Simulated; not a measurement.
# TaNbN2: a trial structure relaxed

The task: take a trial cell of TaNbN2 to zero force and stress.

Program: an electronic-structure code. Level of theory: DFT PBE, scalar-relativistic, plane waves, PAW. These are calculated values, not measurements.

2 further runs of the same task are left out: 1 that didn't finish, 1 set aside as unsound or not needed.

### 1 The system as given

It takes space group Pmmm (No. 47, orthorhombic). Conventional cell: a = 2.843 Å, b = 3.125 Å, c = 5.949 Å, α = 90.00°, β = 90.00°, γ = 90.00°. Ta (site symmetry mmm) is surrounded by 4 N at 1.85 Å. Around Nb (site symmetry mmm) lie 2 N at 1.98 Å. Around N (site symmetry mm2) lie 2 Ta at 1.85 Å and 1 Nb at 1.98 Å.

Coordinates:

```cif
data_structure
_symmetry_space_group_name_H-M 'Pmmm'
_symmetry_Int_Tables_number 47
_cell_length_a 2.8434
_cell_length_b 3.1253
_cell_length_c 5.9487
_cell_angle_alpha 90.000
_cell_angle_beta 90.000
_cell_angle_gamma 90.000
_cell_volume 52.86
loop_
_atom_site_label
_atom_site_type_symbol
_atom_site_symmetry_multiplicity
_atom_site_Wyckoff_symbol
_atom_site_fract_x
_atom_site_fract_y
_atom_site_fract_z
_atom_site_occupancy
Ta1 Ta 1 e 0.00000 0.50000 0.00000 1
Nb1 Nb 1 c 0.00000 0.00000 0.50000 1
N1 N 2 q 0.00000 0.00000 0.16782 1
```

The cell is invented: random cell by space group and Wyckoff sites (Pmmm, No. 47). The dimensions are guesses.

### 2 A first look at the guess

input.yaml

```yaml
crystal:
  lattice:
    - [2.84342756, 0.0, 0.0]
    - [0.0, 3.12531512, 0.0]
    - [0.0, 0.0, 5.9487259]
  atoms:
    - { symbol: Ta, position: [0.0, 0.5, 0.0] }
    - { symbol: Nb, position: [0.0, 0.0, 0.5] }
    - { symbol: "N", position: [0.0, 0.0, 0.16782074] }
    - { symbol: "N", position: [0.0, 0.0, 0.83217926] }
basis:
  ecutwfc: 420
kpoints:
  mp_grid: { grid: [6, 6, 4] }
hamiltonian:
  xc: pbe
scf:
  occupations: { method: gaussian, width: 0.1 }
  lower_state_search: "off"
output:
  forces: true
  stress: true
  eigenvalues: true
```

Launch:

```
> dft run input.yaml --threads 1 --pin off --max-ram 2560MiB --backend cpu --events-out ev --progress --plain --runs-dir out
```

What it wrote, shortened:

```text
Warning: RAYON_NUM_THREADS=1 ignored (pool sized by the plan → 1); use --threads N
[...]
Pseudopotentials: kind: paw
Pseudopotential: Ta, paw, valence charge 13, recommended cutoff 420 eV (normal), Ta.paw
Pseudopotential: Nb, paw, valence charge 13, recommended cutoff 420 eV (normal), Nb.paw
Pseudopotential: N, paw, valence charge 5, recommended cutoff 420 eV (normal), N.paw
Functional definition: PBE
[...]
Crystal: 4 atoms, lattice volume = 52.864 Å³
Basis set: ecut = 420 eV, 1025 PW (Γ), exchange–correlation on 40×48×80 points (8 copies of the dense FFT grid, shifted against one another)
Bands: 22, of which v1, the nominal top of the filled ones, is band 18 counted from 1 (17 counted from 0)
Symmetry: 8 space group operations
[...]
SCF converged after 7 iterations
Free energy (F): -15249.143927 eV
[...]
E sigma→0 (E₀):  -15249.135233 eV
Entropy (-TS):   -0.017387 eV (-4.347 meV/atom)
Fermi energy:    14.991826 eV
[...]
--- Forces (eV/Å), atoms counted from 1 ---
  atom   1  Ta    -0.00000000     0.00000000     0.00000000
  atom   2  Nb     0.00000000     0.00000000     0.00000000
  atom   3  N      0.00000000     0.00000000    10.48544888
  atom   4  N      0.00000000     0.00000000   -10.48544888
[...]
--- Stress (GPa, compression-positive) ---
       22.528301       0.000000       0.000000
        0.000000      67.184899       0.000000
        0.000000       0.000000      76.603007
  P = ⅓ Tr σ = 55.4387 GPa (554.387 kbar)
--- Band table (eV; the first three rows and the last of 48) ---
[... band rows left out ...]
[...]
```

It took 5.5 s on 1 thread of AMD EPYC (Zen 3), shared host; peak memory 0.38 GiB.

The probe gives pressure 55.4 GPa, largest force 10.49 eV/Å, gap on this mesh none (metal). A guess like this is first relaxed loosely on the coarse mesh.

### 3 Spin check on a coarse mesh

Edit input.yaml of step 2 so:

```diff
@@ -6,3 +6,3 @@
   atoms:
-    - { symbol: Ta, position: [0.0, 0.5, 0.0] }
+    - { symbol: Ta, position: [0.0, 0.5, 0.0], spin: 1.0 }
     - { symbol: Nb, position: [0.0, 0.0, 0.5] }
@@ -23 +23,4 @@
   eigenvalues: true
+  populations: true
+magnetization:
+  spin_polarized: true
```

Launch:

```
> dft run input.yaml --threads 1 --pin off --max-ram 2560MiB --backend cpu --events-out ev --progress --plain --runs-dir out
```

What it wrote, shortened:

```text
[...]
SCF converged after 17 iterations
Magnetization: -0.0000 μB (18.0000 up, 18.0000 down)
Absolute magnetization: 0.0000 μB (∫|ρ↑−ρ↓|, with the PAW one-centre terms)
Spin contamination: 0.0000 ħ² per cell (⟨S²⟩ above its minimum at these occupations)
[...]
        0.000000      67.185003       0.000000
        0.000000       0.000000      76.602944
  P = ⅓ Tr σ = 55.4386 GPa (554.386 kbar)
--- Band table (eV; the first three rows and the last of 96) ---
[... band rows left out ...]
[...]
--- Löwdin populations: 4 sites ---
  site symbol       q [e]    m [muB]
     0     Ta     12.0882    -0.0000
     1     Nb     12.6047    -0.0000
     2      N      5.5942     0.0000
     3      N      5.5942     0.0000
  spilling = 0.003299 (of n_electrons = 36.000000)
```

It took 19 s on 1 thread of AMD EPYC (Zen 3), shared host; peak memory 0.42 GiB.

Per atom:

```csv
atom,Löwdin electrons
Ta1,12.09
Nb2,12.60
N3,5.59
N4,5.59
```

The same cell is solved with trial moments on Ta. The largest site moment that stays is 0.00 μB and the cell's total 0.00 μB. The workflow keeps spin only above 0.25 μB on a site, so the next run goes without spin.

### 4 Rough relaxation on the coarse mesh

Edit input.yaml of step 3 so:

```diff
@@ -6,3 +6,3 @@
   atoms:
-    - { symbol: Ta, position: [0.0, 0.5, 0.0], spin: 1.0 }
+    - { symbol: Ta, position: [0.0, 0.5, 0.0] }
     - { symbol: Nb, position: [0.0, 0.0, 0.5] }
@@ -23,4 +23,6 @@
   eigenvalues: true
-  populations: true
-magnetization:
-  spin_polarized: true
+relax:
+  adjacent_minimum: "off"
+  f_tol: 0.04
+  max_steps: 70
+  cell: { stress_tol: 0.4 }
```

Launch:

```
> dft run input.yaml --threads 1 --pin off --max-ram 2560MiB --backend cpu --events-out ev --progress --plain --runs-dir out
```

What it wrote:

```text
Warning: RAYON_NUM_THREADS=1 ignored (pool sized by the plan → 1); use --threads N
Engine: dft, x86_64-unknown-linux-gnu
[... 5 set-up lines as earlier in the session ...]
  parameter kappa = 0.804
  parameter beta = 0.06672455060314922
  exchange = pbe_x(kappa = kappa, mu = beta*pi^2/3)
  correlation = pbe_c(beta = beta)
Crystal: 4 atoms, lattice volume = 52.864 Å³
Basis set: ecut = 420 eV, 1025 PW (Γ), exchange–correlation on 40×48×80 points (8 copies of the dense FFT grid, shifted against one another)
Bands: 22, of which v1, the nominal top of the filled ones, is band 18 counted from 1 (17 counted from 0)
[... 1 set-up line as earlier in the session ...]
Space group: Pmmm (ITA 47), of the structure as read, at distance tolerance 3.8e-5 Å
k-points: 48 of 144
Non-local potential: Ta, projectors of the file, l = 0: 3, l = 1: 2, l = 2: 2, l = 3: 1
Non-local potential: Nb, projectors of the file, l = 0: 3, l = 1: 2, l = 2: 2, l = 3: 1
Non-local potential: N, projectors of the file, l = 0: 2, l = 1: 2, l = 2: 1
PAW form: soft (Blöchl's): semilocal exchange-correlation on the pseudo side does not see the compensation charge
PAW one-centre angular grid: Ta, 590 points (default); XC on 64 Gauss nodes
PAW one-centre angular grid: Nb, 590 points (default); XC on 64 Gauss nodes
PAW one-centre angular grid: N, 110 points (default); XC on 64 Gauss nodes
Initial density: superposition of atomic densities (neutral atoms: chi_scale 0, normalization atom), corrected by the library's trained network
Initial wavefunctions: pseudopotential atomic-orbital guess
Functional: x = pbe(κ = 0.804, μ = 0.2195149727645171), c = pbe(β = 0.06672455060314922)
SCF iter   1: F=—  HF=-15249.181523 eV  |F-HF|=—  |Δ(HF+E_count)|=         —  Δρ=1.48e-2  dr2=1.65e-1  ethr=1.77e-3  ⟨swp⟩=5.2  Hψ=4782  notcnv=0
preconditioner: auto → Kerker (q_TF=auto, 2.559 Å⁻¹)  [metal: Δε(μ)=0.010 eV  Ē_g=7.565 eV  σ=0.100 eV  W_gap=0.06  n_scr=16 (ndim 8)  ℏωp=22.8 eV  f_vac=0.000  D(μ)=3.44/eV (n_scr^D=38)]
SCF iter   2: F=—  HF=-15249.154848 eV  |F-HF|=—  |Δ(HF+E_count)|=   2.67e-2  Δρ=7.70e-3  dr2=4.84e-2  ethr=4.59e-4  ⟨swp⟩=1.1  Hψ=1445  notcnv=0
SCF iter   3: F=—  HF=-15249.144153 eV  |F-HF|=—  |Δ(HF+E_count)|=   1.07e-2  Δρ=1.29e-3  dr2=8.62e-4  ethr=1.35e-4  ⟨swp⟩=2.0  Hψ=1411  notcnv=0
SCF iter   4: F=—  HF=-15249.143993 eV  |F-HF|=—  |Δ(HF+E_count)|=   1.59e-4  Δρ=3.46e-4  dr2=7.86e-5  ethr=2.39e-6  ⟨swp⟩=2.2  Hψ=1583  notcnv=0
SCF iter   5: F=—  HF=-15249.143926 eV  |F-HF|=—  |Δ(HF+E_count)|=   6.73e-5  Δρ=8.87e-5  dr2=4.31e-6  ethr=2.18e-7  ⟨swp⟩=2.5  Hψ=1637  notcnv=0  defer=1
SCF iter   6: F=—  HF=-15249.143927 eV  |F-HF|=—  |Δ(HF+E_count)|=   6.84e-7  Δρ=1.90e-5  dr2=1.81e-7  ethr=1.20e-8  ⟨swp⟩=2.4  Hψ=1617  notcnv=0  defer=1
SCF iter   7: F=-15249.143927 eV  HF=-15249.143927 eV  |F-HF|=1.38e-9  |Δ(HF+E_count)|=   6.58e-8  Δρ=4.42e-6  dr2=1.20e-8  ethr=2.78e-10  ⟨swp⟩=5.3  Hψ=4009  notcnv=0
SCF 1 converged in 7 iterations: F = -15249.143927 eV  dr2 = 1.20e-8
relax step   1: F+E_penalty+E_count = -15249.14392692 eV  Δ(F+E_penalty+E_count) = +0.000e0 eV  max|allowed force component| = 1.049e1 eV/Å  Δτ_max = 0.0000 Å  P = +55.439 GPa  Ω = 52.864 Å³  (7 SCF iters, dr2 threshold 1.00e-7 eV, accepted)
Crystal: 4 atoms, lattice volume = 58.156 Å³
Basis set: ecut = 420 eV, 1147 PW (Γ), exchange–correlation on 40×48×80 points (8 copies of the dense FFT grid, shifted against one another)
Initial density: handed on by an earlier stage of this run
Initial wavefunctions: those handed on with the density
iter 1 solved again at ethr=5.64e-4 eV; its pass at ethr=3.10e-3 eV (dr2=2.03e-1 eV) is discarded
SCF iter   1: F=—  HF=-15252.096278 eV  |F-HF|=—  |Δ(HF+E_count)|=         —  Δρ=2.14e-2  dr2=1.99e-1  ethr=5.64e-4  ⟨swp⟩=1.0  Hψ=6556  notcnv=0
preconditioner: auto → Kerker (q_TF=auto, 2.519 Å⁻¹)  [metal: Δε(μ)=0.029 eV  Ē_g=7.126 eV  σ=0.100 eV  W_gap=0.16  n_scr=16 (ndim 8)  ℏωp=21.8 eV  f_vac=0.000  D(μ)=2.38/eV (n_scr^D=16)]
SCF iter   2: F=—  HF=-15252.058334 eV  |F-HF|=—  |Δ(HF+E_count)|=   3.79e-2  Δρ=1.16e-2  dr2=6.59e-2  ethr=5.53e-4  ⟨swp⟩=1.1  Hψ=1061  notcnv=0
SCF iter   3: F=—  HF=-15252.039478 eV  |F-HF|=—  |Δ(HF+E_count)|=   1.89e-2  Δρ=1.86e-3  dr2=2.86e-3  ethr=1.83e-4  ⟨swp⟩=2.1  Hψ=1546  notcnv=0
SCF iter   4: F=—  HF=-15252.039289 eV  |F-HF|=—  |Δ(HF+E_count)|=   1.89e-4  Δρ=5.85e-4  dr2=5.15e-4  ethr=7.95e-6  ⟨swp⟩=2.0  Hψ=1644  notcnv=0
SCF iter   5: F=—  HF=-15252.039266 eV  |F-HF|=—  |Δ(HF+E_count)|=   2.28e-5  Δρ=1.33e-4  dr2=2.21e-5  ethr=1.43e-6  ⟨swp⟩=2.2  Hψ=1317  notcnv=0
SCF iter   6: F=—  HF=-15252.039506 eV  |F-HF|=—  |Δ(HF+E_count)|=   2.40e-4  Δρ=3.41e-5  dr2=9.82e-7  ethr=6.13e-8  ⟨swp⟩=2.1  Hψ=1457  notcnv=0
SCF iter   7: F=-15252.039506 eV  HF=-15252.039506 eV  |F-HF|=1.42e-8  |Δ(HF+E_count)|=   2.29e-9  Δρ=9.04e-6  dr2=6.71e-8  ethr=1.11e-9  ⟨swp⟩=5.3  Hψ=4354  notcnv=0
SCF 2 converged in 7 iterations: F = -15252.039506 eV  dr2 = 6.71e-8
relax step   2: F+E_penalty+E_count = -15252.03950605 eV  Δ(F+E_penalty+E_count) = -2.896e0 eV  max|allowed force component| = 3.250e0 eV/Å  Δτ_max = 0.1177 Å  P = +17.569 GPa  Ω = 58.156 Å³  energy of the carried Pulay correction = -1.124e-2 eV  (7 SCF iters, dr2 threshold 4.00e-7 eV, accepted)
Crystal: 4 atoms, lattice volume = 60.246 Å³
Basis set: ecut = 420 eV, 1173 PW (Γ), exchange–correlation on 40×48×80 points (8 copies of the dense FFT grid, shifted against one another)
iter 1 solved again at ethr=3.02e-4 eV; its pass at ethr=3.10e-3 eV (dr2=1.09e-1 eV) is discarded
SCF iter   1: F=—  HF=-15252.843404 eV  |F-HF|=—  |Δ(HF+E_count)|=         —  Δρ=1.51e-2  dr2=1.08e-1  ethr=3.02e-4  ⟨swp⟩=1.0  Hψ=7328  notcnv=0
preconditioner: auto → Kerker (q_TF=auto, 2.504 Å⁻¹)  [metal: Δε(μ)=0.090 eV  Ē_g=6.928 eV  σ=0.100 eV  W_gap=0.43  n_scr=16 (ndim 8)  ℏωp=21.4 eV  f_vac=0.000  D(μ)=1.37/eV (n_scr^D=4)]
SCF iter   2: F=—  HF=-15252.828885 eV  |F-HF|=—  |Δ(HF+E_count)|=   1.45e-2  Δρ=6.14e-3  dr2=1.24e-2  ethr=2.99e-4  ⟨swp⟩=2.0  Hψ=1596  notcnv=0
SCF iter   3: F=—  HF=-15252.828651 eV  |F-HF|=—  |Δ(HF+E_count)|=   2.33e-4  Δρ=3.02e-3  dr2=3.35e-3  ethr=3.44e-5  ⟨swp⟩=1.8  Hψ=1304  notcnv=0
SCF iter   4: F=—  HF=-15252.828648 eV  |F-HF|=—  |Δ(HF+E_count)|=   3.01e-6  Δρ=5.23e-4  dr2=2.26e-4  ethr=9.30e-6  ⟨swp⟩=2.6  Hψ=1629  notcnv=0
SCF iter   5: F=—  HF=-15252.828292 eV  |F-HF|=—  |Δ(HF+E_count)|=   3.57e-4  Δρ=1.63e-4  dr2=5.12e-5  ethr=6.28e-7  ⟨swp⟩=2.6  Hψ=1615  notcnv=0
SCF iter   6: F=—  HF=-15252.828290 eV  |F-HF|=—  |Δ(HF+E_count)|=   1.49e-6  Δρ=5.31e-5  dr2=4.04e-6  ethr=1.42e-7  ⟨swp⟩=1.9  Hψ=1231  notcnv=0
SCF iter   7: F=-15252.828290 eV  HF=-15252.828290 eV  |F-HF|=6.33e-8  |Δ(HF+E_count)|=   2.32e-7  Δρ=1.14e-5  dr2=1.55e-7  ethr=1.11e-9  ⟨swp⟩=3.6  Hψ=4411  notcnv=0
the search or the solves at the SCF's close seem to have found levels that the self-consistency loop had missed (the run counts 1). By its estimate they hold under 1e-12 electrons; where the run keeps them, the occupations were computed again with them
SCF 3 converged in 7 iterations: F = -15252.828290 eV  dr2 = 1.55e-7
relax step   3: F+E_penalty+E_count = -15252.82829002 eV  Δ(F+E_penalty+E_count) = -7.888e-1 eV  max|allowed force component| = 6.078e-4 eV/Å  Δτ_max = 0.0853 Å  P = +5.985 GPa  Ω = 60.246 Å³  energy of the carried Pulay correction = -1.539e-2 eV  (7 SCF iters, dr2 threshold 4.00e-7 eV, accepted)
[... 13 lines left out ...]
relax step   4: F+E_penalty+E_count = -15252.87786433 eV  Δ(F+E_penalty+E_count) = -4.957e-2 eV  max|allowed force component| = 1.955e-1 eV/Å  Δτ_max = 0.0029 Å  P = -0.628 GPa  Ω = 63.418 Å³  energy of the carried Pulay correction = -2.140e-2 eV  (7 SCF iters, dr2 threshold 4.00e-7 eV, accepted)
[... 11 lines left out ...]
relax step   5: F+E_penalty+E_count = -15252.89599434 eV  Δ(F+E_penalty+E_count) = -1.813e-2 eV  max|allowed force component| = 8.657e-2 eV/Å  Δτ_max = 0.0091 Å  P = -0.262 GPa  Ω = 62.266 Å³  energy of the carried Pulay correction = -1.926e-2 eV  (6 SCF iters, dr2 threshold 4.00e-7 eV, accepted)
[... 10 lines left out ...]
relax step   6: F+E_penalty+E_count = -15252.89705006 eV  Δ(F+E_penalty+E_count) = -1.056e-3 eV  max|allowed force component| = 9.147e-3 eV/Å  Δτ_max = 0.0036 Å  P = -0.018 GPa  Ω = 62.295 Å³  energy of the carried Pulay correction = -1.931e-2 eV  (5 SCF iters, dr2 threshold 4.00e-7 eV, accepted)
[... 12 lines left out ...]
relax step   7: F+E_penalty+E_count = -15252.96740005 eV  Δ(F+E_penalty+E_count) = -7.035e-2 eV  max|allowed force component| = 2.405e-3 eV/Å  Δτ_max = 0.0000 Å  P = +1.290 GPa  Ω = 62.295 Å³  stress off target by 2.16e0 GPa  SCF on the basis re-selected at this cell (its energy is not comparable with the rows above)  (7 SCF iters)
[... 11 lines left out ...]
relax step   8: F+E_penalty+E_count = -15252.96937418 eV  Δ(F+E_penalty+E_count) = -1.974e-3 eV  max|allowed force component| = 4.069e-3 eV/Å  Δτ_max = 0.0008 Å  P = +0.246 GPa  Ω = 62.835 Å³  energy of the carried Pulay correction = -1.080e-3 eV  (5 SCF iters, dr2 threshold 4.00e-7 eV, accepted)
iter 1 solved again at ethr=3.34e-8 eV; its pass at ethr=3.10e-3 eV (dr2=1.20e-5 eV) is discarded
SCF iter   1: F=—  HF=-15252.970460 eV  |F-HF|=—  |Δ(HF+E_count)|=         —  Δρ=1.06e-4  dr2=6.20e-7  ethr=3.34e-8  ⟨swp⟩=3.3  Hψ=7494  notcnv=0
preconditioner: auto → Kerker (q_TF=auto, 2.486 Å⁻¹)  [metal: Δε(μ)=0.054 eV  Ē_g=6.843 eV  σ=0.100 eV  W_gap=0.30  n_scr=16 (ndim 8)  ℏωp=20.9 eV  f_vac=0.000  D(μ)=1.58/eV (n_scr^D=8)]
SCF iter   2: F=—  HF=-15252.970542 eV  |F-HF|=—  |Δ(HF+E_count)|=   8.28e-5  Δρ=5.44e-5  dr2=2.15e-7  ethr=1.72e-9  ⟨swp⟩=2.0  Hψ=1842  notcnv=0
SCF iter   3: F=—  HF=-15252.970554 eV  |F-HF|=—  |Δ(HF+E_count)|=   1.21e-5  Δρ=8.27e-6  dr2=5.13e-8  ethr=5.98e-10  ⟨swp⟩=2.0  Hψ=1423  notcnv=0
SCF iter   4: F=—  HF=-15252.970554 eV  |F-HF|=—  |Δ(HF+E_count)|=   1.15e-8  Δρ=4.37e-6  dr2=8.67e-9  ethr=1.43e-10  ⟨swp⟩=2.0  Hψ=1449  notcnv=0
SCF iter   5: F=-15252.970555 eV  HF=-15252.970555 eV  |F-HF|=1.53e-9  |Δ(HF+E_count)|=   4.01e-8  Δρ=1.41e-6  dr2=1.02e-9  ethr=7.11e-12  ⟨swp⟩=4.2  Hψ=3520  notcnv=0
SCF 9 converged in 5 iterations: F = -15252.970555 eV  dr2 = 1.02e-9
relax step   9: F+E_penalty+E_count = -15252.97055452 eV  Δ(F+E_penalty+E_count) = -1.180e-3 eV  max|allowed force component| = 4.008e-3 eV/Å  Δτ_max = 0.0000 Å  P = +0.250 GPa  Ω = 62.835 Å³  stress off target by 3.53e-1 GPa  SCF on the basis re-selected at this cell (its energy is not comparable with the rows above)  (5 SCF iters)
basis re-selected at this cell: Δ(F+E_penalty+E_count) = -1.180e-3 eV, ΔP = +0.003 GPa vs the last step (what re-selecting the basis moved, of the pressure what is left beyond the Pulay correction that the steps carried, after the strain that the cell walked since its last selection, with what the two solves' SCF thresholds leave and, on support functions, any second-order correction that the steps lacked; it is no measure of the basis error at this ecutwfc). This SCF's stress stands 3.53e-1 GPa from its target on what of the cell is left free (relax.cell.stress_tol is 4.00e-1 GPa) and its largest allowed force component is 4.01e-3 eV/Å (relax.f_tol is 4.00e-2 eV/Å): within both
SCF converged after 5 iterations
Free energy (F): -15252.970555 eV
Harris-Foulkes:  -15252.970555 eV  (|F-HF|=1.53e-9)
Internal energy: -15252.962632 eV  (E = F + TS)
E sigma→0 (E₀):  -15252.966593 eV
Entropy (-TS):   -0.007923 eV (-1.981 meV/atom)
Fermi energy:    11.947574 eV
--- Per-component energies (eV) ---
  E_band       = -320.591925
  E_kinetic    = 1014.694055
  E_local      = -2214.029750  (includes V_loc(G=0)·N_el)
  E_nonlocal   = 225.644033
  E_hartree    = 737.931574
  E_xc         = -510.714192
  E_vxc        = -564.949764  (∫ρ·V_xc dr)
  E_paw        = -11723.793126  (= ΣΔE_a)
  E_vpaw       = -257.814266  (= ΣTr[D̂ρ^β])
  E_aug_tail   = 0.000326  (compensation charges beyond the density's cutoff)
  E_ewald      = -2782.695552
  E_smearing   = -0.007923  (= −TS)
  E_closure    = -0.000000  (closes the sum)
  Σ components = -15252.970555   (vs F -15252.970555, Δ=0.00e0)
--- Forces (eV/Å), atoms counted from 1 ---
  atom   1  Ta     0.00000000     0.00000000     0.00000000
  atom   2  Nb     0.00000000     0.00000000     0.00000000
  atom   3  N      0.00000000     0.00000000     0.00400793
  atom   4  N      0.00000000     0.00000000    -0.00400793
  max |Σ_I F_I| component: 0.00e0 eV/Å
--- Stress (GPa, compression-positive) ---
        0.067507       0.000000       0.000000
        0.000000       0.327894       0.000000
        0.000000       0.000000       0.353353
  P = ⅓ Tr σ = 0.2496 GPa (2.496 kbar)
--- Band table (eV; the first three rows and the last of 48) ---
  k-point 0: bands = ["-56.5134", "-43.3168", "-23.1645", "-22.8318", "-22.8114", "-19.6296", "-19.0758", "-19.0587", "-3.4594", "-0.9519", "4.9006", "7.2010", "8.3257", "9.0143", "9.4370", "10.2025", "10.7449", "10.8489", "10.9469", "13.0176", "14.0543", "14.2560"]
  k-point 1: bands = ["-56.5134", "-43.3168", "-23.1632", "-22.8318", "-22.8114", "-19.6327", "-19.0758", "-19.0587", "-3.2480", "-1.3573", "5.5466", "7.3091", "8.4076", "8.9264", "9.5960", "9.6202", "10.2051", "10.3909", "10.6230", "13.6402", "14.6910", "14.7184"]
  k-point 2: bands = ["-56.5134", "-43.3168", "-23.1619", "-22.8318", "-22.8114", "-19.6358", "-19.0759", "-19.0587", "-2.9218", "-1.8543", "6.4869", "7.4360", "8.3826", "8.5813", "8.7877", "9.9955", "10.0134", "10.0659", "10.2065", "13.9397", "14.9513", "15.2482"]
  k-point 47: bands = ["-56.4696", "-43.2279", "-23.3792", "-23.1294", "-23.0171", "-19.5450", "-19.5303", "-19.4148", "-2.3440", "-0.4336", "6.2288", "6.3919", "6.9775", "9.3753", "9.4208", "9.5991", "10.1814", "11.3720", "11.8726", "12.9509", "15.9573", "16.1924"]
--- Relaxed structure (7 steps of the walk, 7 accepted, 2 SCFs on fresh bases) ---
  F+E_penalty+E_count = -15252.97055452 eV   max|allowed force component| = 4.008e-3 eV/Å   (the final SCF, on the basis selected at the relaxed cell)
  cell:  # Å, volume = 62.8347 Å³
    - [3.102900945269401, 0.0, 0.0]
    - [0.0, 3.0338529661755085, 0.0]
    - [0.0, 0.0, 6.674782740397034]
  atoms:
    - { symbol: Ta, position: [-5.291616323267712e-37, 0.5, 0.0] }
    - { symbol: Nb, position: [1.5874848969803136e-36, 0.0, 0.4999999999999999] }
    - { symbol: N, position: [-5.291616323267712e-37, 0.0, 0.20348649489659684] }
    - { symbol: N, position: [-5.291616323267712e-37, 0.0, 0.7965135051034027] }
```

It took 66 s on 1 thread of AMD EPYC (Zen 3), shared host; peak memory 0.41 GiB.

The steps of the relaxation:

```csv
step,E - E(step 1) (eV/cell),largest force component (eV/Å),pressure (GPa),volume (Å³)
1,0.0000,10.4854,55.44,52.86
2,-2.8956,3.2499,17.57,58.16
3,-3.6844,0.0006,5.99,60.25
4,-3.7339,0.1955,-0.63,63.42
5,-3.7521,0.0866,-0.26,62.27
6,-3.7531,0.0091,-0.02,62.30
7,-3.8235,0.0024,1.29,62.30
8,-3.8254,0.0041,0.25,62.83
9,-3.8266,0.0040,0.25,62.83
```

Step 1 is the start. Steps 7, 9 each repeat the geometry before them on a plane-wave basis chosen anew, so the energy can jump there without any move.

|  | before | after | change |
| --- | --- | --- | --- |
| a (Å) | 2.843 | 3.103 | +9.1 % |
| b (Å) | 3.125 | 3.034 | -2.9 % |
| c (Å) | 5.949 | 6.675 | +12.2 % |
| volume (Å³/atom) | 13.22 | 15.71 | +18.9 % |
| shortest distance (Å) | 1.854 | 1.979 | +6.7 % |
| space group (0.01 Å) | Pmmm | Pmmm | same |

Forces and stress were held to the start's 8 operations: a distortion of lower symmetry was not tested.

(Part 1 of 2 ends here.)
